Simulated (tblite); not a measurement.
# C3H5O (SMILES O[C]1CC1) at GFN1-xTB

What is the electronic atomisation energy of C3H5O at GFN1-xTB? 

Program for the calculation: tblite 0.8.0.

18 further runs of the same task are left out: 18 set aside as unsound or not needed.

### Step 1. The molecule

C3H5O: 9 atoms, total charge 0, spin state doublet. SMILES: `O[C]1CC1`. Geometry: relaxed at GFN2-xTB. This is one conformer, not always the lowest.

Bond lengths: O1–C2 1.362 Å, C2–C3 1.473 Å, C2–C4 1.471 Å, C3–C4 1.527 Å, O1–H5 0.965 Å, C3–H6 1.086 Å, C3–H7 1.081 Å, C4–H8 1.084 Å, C4–H9 1.080 Å. Some angles: O1–C2–C3 128.0°, O1–C2–C4 126.0°, C3–C2–C4 62.5°, C2–C3–C4 58.7°, C2–C4–C3 58.8°, C2–O1–H5 110.4°, C2–C3–H6 119.7°, C2–C3–H7 118.9°, C4–C3–H6 118.8°, C4–C3–H7 117.1°.

### Step 2. Energy and forces at GFN1-xTB

Contents of script.py:

```python
# GFN1-xTB energy and gradient with ASE
import json
import numpy as np
from ase import Atoms
from ase.units import Bohr
from tblite.ase import TBLite
from ase.units import kcal, mol as mol_
from ase.units import Debye

mol = Atoms(["O", "C", "C", "C", "H", "H", "H", "H", "H"], positions=Bohr * np.array([
    [-2.044740, 1.246766, -2.535011],
    [-0.962192, 1.088615, -0.206037],
    [1.603659, 0.220569, 0.434240],
    [-0.732855, -1.211144, 1.337057],
    [-0.964100, 2.172883, -3.676198],
    [2.782641, -0.627559, -1.014802],
    [2.669219, 1.246879, 1.841708],
    [-1.169079, -3.025754, 0.493634],
    [-1.182553, -1.111272, 3.325389],
]))
start = mol.get_positions()

mol.calc = TBLite(
    method="GFN1-xTB",
    multiplicity=2,
    accuracy=0.1,
    spin_polarization=1.0,
    verbosity=0,
)
print(f"Energy: {mol.get_potential_energy() / (kcal / mol_):.6f} kcal/mol")
print(f"Dipole: {np.linalg.norm(mol.get_dipole_moment()) / Debye:.4f} D")
for a, q in zip(mol, mol.get_charges()):
    print(f"{a.symbol}{a.index + 1} {q:+.4f}")
print("Forces (eV/angstrom):")
for a, F in zip(mol, mol.get_forces()):
    print(f"{a.symbol:<2} {F[0]:11.6f} {F[1]:11.6f} {F[2]:11.6f}")
json.dump(dict(energy=mol.get_potential_energy(), forces=mol.get_forces().tolist(), dipole=mol.get_dipole_moment().tolist(), charges=mol.get_charges().tolist(),
               symbols=mol.get_chemical_symbols(), start=start.tolist(), final=mol.positions.tolist()), open("results.json", "w"))
```

Run with:

```
python script.py
```

The program printed:

```text
Energy: -8553.104219 kcal/mol
Dipole: 2.2296 D
O1 -0.5038
C2 +0.1684
C3 -0.0863
C4 -0.0624
H5 +0.3463
H6 +0.0345
H7 +0.0304
H8 +0.0425
H9 +0.0304
Forces (eV/angstrom):
O     0.099706   -0.195032   -0.008863
C    -0.146572    0.258068    0.221484
C    -0.018646   -0.189935   -0.074681
C     0.063857    0.037064   -0.142091
H     0.003770    0.059065   -0.065039
H    -0.013289   -0.028046   -0.056512
H     0.017045    0.079221    0.079854
H     0.004749   -0.060497   -0.073418
H    -0.010620    0.040092    0.119266
```

Run time: 0.21 s. Hardware: 1 thread of Intel Xeon at 2.70GHz, shared host.

### Step 3. The C atom: the energy at GFN1-xTB

Contents of geom.xyz:

```xyz
1

C      0.000000     0.000000     0.000000
```

Contents of run.py:

```python
import json
import numpy as np
from ase.io import read
from tblite.ase import TBLite
from ase.units import Hartree
from ase.units import Debye

atoms = read("geom.xyz")
start = atoms.get_positions()

atoms.calc = TBLite(
    method="GFN1-xTB",
    multiplicity=3,
    accuracy=0.1,
    spin_polarization=1.0,
    verbosity=0,
)
print(f"Energy: {atoms.get_potential_energy() / Hartree:.6f} Eh")
print(f"Dipole: {np.linalg.norm(atoms.get_dipole_moment()) / Debye:.4f} D")
print("Charges:", np.round(atoms.get_charges(), 4))
json.dump(dict(energy=atoms.get_potential_energy(), forces=atoms.get_forces().tolist(), dipole=atoms.get_dipole_moment().tolist(), charges=atoms.get_charges().tolist(),
               symbols=atoms.get_chemical_symbols(), start=start.tolist(), final=atoms.positions.tolist()), open("results.json", "w"))
```

Run the same way, it converges to -1.78467 Eh (log not shown).

### Step 4. The H atom: a single-point energy at GFN1-xTB

Contents of calc.py:

```python
import json
import numpy as np
from tblite.interface import Calculator
from tblite.interface import symbols_to_numbers

geometry = """
H      0.000000     0.000000     0.000000
"""
lines = [l.split() for l in geometry.strip().splitlines()]
symbols = [l[0] for l in lines]
numbers = np.array(symbols_to_numbers(symbols))
positions = np.array([l[1:4] for l in lines], float) / 0.5291772

calculator = Calculator("GFN1-xTB", numbers, positions, charge=0, uhf=1)
calculator.set("accuracy", 0.1)
calculator.add("spin-polarization", 1.0)
res = calculator.singlepoint()

print(f"total energy: {res.get('energy') * 627.5095:.8f} kcal/mol")
eps = np.atleast_2d(res.get("orbital-energies")) * 27.211386
occ = np.atleast_2d(res.get("orbital-occupations"))
filled = occ.sum(axis=0) if eps.shape[0] == 1 else occ[0]
homo = np.nonzero(filled > 0.5)[0].max()
print("  MO   occupation   energy/eV")
for i in range(max(0, homo - 4), min(eps.shape[1], homo + 5)):
    print(f"{i + 1:4d} {filled[i]:10.4f} {eps[0, i]:12.4f}")
mu = res.get("dipole") * 2.541746
print(f"dipole: {np.linalg.norm(mu):.4f} D, components " + " ".join(f"{c:.4f}" for c in mu))
q = res.get("charges")
print("Charges:", " ".join(f"{s}{i + 1}={c:+.4f}" for i, (s, c) in enumerate(zip(symbols, q))))
out = {k: np.asarray(res.get(k)).tolist() for k in ("energy", "gradient", "charges", "dipole", "orbital-energies", "orbital-occupations")}
out.update(symbols=symbols, positions=(positions * 0.529177210903).tolist())
json.dump(out, open("results.json", "w"))
```

Run the same way, it converges to -0.43724 Eh (log not shown).

### Step 5. The O atom: a single-point energy at GFN1-xTB

Contents of script.py:

```python
"""GFN1-xTB single point"""
import json
import numpy as np
from tblite.interface import Calculator

symbols = ["O"]
numbers = np.array([8])
positions = np.array([  # bohr
    [0.000000, 0.000000, 0.000000],
])

calculator = Calculator("GFN1-xTB", numbers, positions, charge=0, uhf=2)
calculator.set("accuracy", 0.1)
calculator.add("spin-polarization", 1.0)
sp = calculator.singlepoint()

print(f"total energy: {sp.get('energy'):.8f} Eh")
eps = np.atleast_2d(sp.get("orbital-energies")) * 27.211386
occ = np.atleast_2d(sp.get("orbital-occupations"))
filled = occ.sum(axis=0) if eps.shape[0] == 1 else occ[0]
homo = np.nonzero(filled > 0.5)[0].max()
print(f"HOMO {eps[0, homo]:.4f} eV")
if homo + 1 < eps.shape[1]:
    print(f"LUMO {eps[0, homo + 1]:.4f} eV, gap {eps[0, homo + 1] - eps[0, homo]:.4f} eV")
mu = sp.get("dipole") * 2.541746
print(f"|mu|: {np.linalg.norm(mu):.4f} D, components " + " ".join(f"{c:.4f}" for c in mu))
q = sp.get("charges")
print("Charges:", " ".join(f"{s}{i + 1}={c:+.4f}" for i, (s, c) in enumerate(zip(symbols, q))))
out = {k: np.asarray(sp.get(k)).tolist() for k in ("energy", "gradient", "charges", "dipole", "orbital-energies", "orbital-occupations")}
out.update(symbols=symbols, positions=(positions * 0.529177210903).tolist())
json.dump(out, open("results.json", "w"))
```

Run the same way, it converges to -4.40654 Eh (log not shown).

### Step 6. What came out

At GFN1-xTB:

| quantity | value |
| --- | --- |
| molecule: total energy | -13.63024 Eh |
| molecule: dipole moment | 2.23 D |
| molecule: largest force on an atom | 0.370 eV/Å |
| C atom: total energy | -1.78467 Eh |
| C atom: dipole moment | 0.00 D |
| C atom: largest force on an atom | 0.000 eV/Å |
| H atom: total energy | -0.43724 Eh |
| H atom: dipole moment | 0.00 D |
| H atom: HOMO energy (as the program lists it) | -12.87 eV |
| H atom: largest force on an atom | 0.000 eV/Å |
| O atom: total energy | -4.40654 Eh |
| O atom: dipole moment | 0.00 D |
| O atom: HOMO energy (as the program lists it) | -19.40 eV |
| O atom: largest force on an atom | 0.000 eV/Å |
| electronic atomisation energy | 45.810 eV |

In words: Taking the molecule apart into free atoms costs 45.81 eV (4420 kJ/mol), before zero-point energy and without spin-orbit coupling. The largest force (molecule) is 0.37 eV/Å: the shape isn't a stationary point for this species at this level. Tight-binding and semi-empirical models aren't fitted to free atoms, so this value can be far from the true one.
